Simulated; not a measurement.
# CsReC2: from a guess to a relaxed structure, part 2 of 2

Where does this trial cell of CsReC2 go when cell and atoms are let free?

DFT PBE, scalar-relativistic, plane waves, PAW. The steps go on from the part before.

**4. Relaxation on the finer mesh**

The end of the coarse run is made exact in the group found at a tolerance of 0.06 Å and reduced to its primitive cell.

input.yaml

```yaml
crystal:
  lattice:
    - [3.0598823751, 0.0, 0.0]
    - [0.0, 3.0598823751, 0.0]
    - [0.0, 0.0, 6.7657702774]
  atoms:
    - { symbol: Cs, position: [0.0, 0.0, 0.5] }
    - { symbol: Re, position: [0.0, 0.0, 0.0] }
    - { symbol: C, position: [0.5, 0.5, 0.1095819462] }
    - { symbol: C, position: [0.5, 0.5, 0.8904180538] }
basis:
  ecutwfc: 420
kpoints:
  mp_grid: { grid: [16, 16, 8] }
hamiltonian:
  xc: pbe
scf:
  occupations: { method: gaussian, width: 0.1 }
output:
  forces: true
  stress: true
  eigenvalues: true
relax:
  adjacent_minimum: "off"
  f_tol: 0.01
  max_steps: 80
  cell: { stress_tol: 0.05 }
```

The run is started by

```sh
> dft run input.yaml --threads 1 --pin off --max-ram 2048MiB --backend cpu --events-out ev --progress --plain --runs-dir out
```

Output, cut to the lines that bear on the results:

```text
Warning: RAYON_NUM_THREADS=1 ignored (pool sized by the plan → 1); use --threads N
[...]
Pseudopotentials: kind: paw
Pseudopotential: Cs, paw, valence charge 9, recommended cutoff 420 eV (normal), Cs.paw
Pseudopotential: Re, paw, valence charge 15, recommended cutoff 420 eV (normal), Re.paw
Pseudopotential: C, paw, valence charge 4, recommended cutoff 420 eV (normal), C.paw
Functional definition: PBE
[...]
Crystal: 4 atoms, lattice volume = 63.347 Å³
Basis set: ecut = 420 eV, 1247 PW (Γ), exchange–correlation on 48×48×96 points (8 copies of the dense FFT grid, shifted against one another)
Bands: 20, of which v1, the nominal top of the filled ones, is band 16 counted from 1 (15 counted from 0)
Symmetry: 16 space group operations
Space group: P4/mmm (ITA 123), of the structure as read, at distance tolerance 4.0e-5 Å
k-points: 225 of 2048
[...]
        0.000000       0.000000       0.018366
  P = ⅓ Tr σ = 0.0108 GPa (0.108 kbar)
--- Band table (eV; the first three rows and the last of 225) ---
  k-point 0: bands = ["-66.9669", "-29.0241", "-29.0241", "-28.3324", "-10.4912", "-3.0346", "2.4609", "5.9640", "5.9640", "6.7626", "8.3874", "9.0733", "10.8776", "10.8776", "11.7470", "11.7470", "13.0381", "14.0524", "15.2729", "16.0208"]
[...]
--- Relaxed structure (3 steps of the walk, 3 accepted, 1 SCFs on fresh bases) ---
  F+E_penalty+E_count = -17035.44191205 eV   max|allowed force component| = 9.504e-3 eV/Å   (the final SCF, on the basis selected at the relaxed cell)
  cell:  # Å, volume = 63.1300 Å³
    - [3.0592039418583257, -9.239525414885131e-36, 0.0]
    - [-9.239525414885131e-36, 3.0592039418583257, 0.0]
    - [0.0, 0.0, 6.7455759677152844]
  atoms:
    - { symbol: Cs, position: [6.884205398923861e-36, -1.8132505291808387e-36, 0.5] }
    - { symbol: Re, position: [-4.917289570659902e-36, 1.8747166488140874e-36, 0.0] }
    - { symbol: C, position: [0.5, 0.5, 0.10994527837947693] }
    - { symbol: C, position: [0.5, 0.5, 0.8900547216205231] }
```

Wall time 93 s (1 thread of Intel Xeon Platinum 8375C at 2.90GHz (Ice Lake), shared host); peak memory 0.68 GiB.

Step by step:

```csv
step,energy from step 1 (eV/cell),largest force component (eV/Å),pressure (GPa),volume (Å³)
1,0.0000,0.0205,-0.22,63.35
2,-0.0006,0.0121,0.22,62.98
3,-0.0005,0.0098,0.02,63.13
4,-0.0003,0.0095,0.01,63.13
```

Step 1 is the start. Step 4 repeats the geometry before it on a plane-wave basis chosen anew for that cell, so its energy need not be comparable with the rows above.

|  | before | after | change |
| --- | --- | --- | --- |
| a (Å) | 3.060 | 3.059 | 0.0 % |
| b (Å) | 3.060 | 3.059 | 0.0 % |
| c (Å) | 6.766 | 6.746 | -0.3 % |
| volume (Å³/atom) | 15.84 | 15.78 | -0.3 % |
| shortest distance (Å) | 1.483 | 1.483 | 0.0 % |
| space group (0.01 Å) | P4/mmm | P4/mmm | same |

Forces and stress were held to the start's 16 operations: a distortion of lower symmetry was not tested.

**5. Results**

This closing draws on all 2 parts. Changes of volume or cell count from the first structure of part 1.

| quantity | value |
| --- | --- |
| symmetry at the end (tolerance 0.05 Å) | space group P4/mmm (No. 123) |
| conventional cell | a = 3.059 Å, b = 3.059 Å, c = 6.746 Å, α = 90.00°, β = 90.00°, γ = 90.00° |
| volume | 15.78 Å³/atom |
| energy over the elements | +1.32 eV/atom |
| gap on the mesh | none (metal) |

In words: The space group P4/mmm (No. 123) is kept, and the volume per atom shrinks by 18.7 % from the first guess. The formation energy is positive, so the separate elements lie lower. No finished test with a distortion of lower symmetry is shown, so the end may be a saddle point. The runs treat Re without spin-orbit coupling.
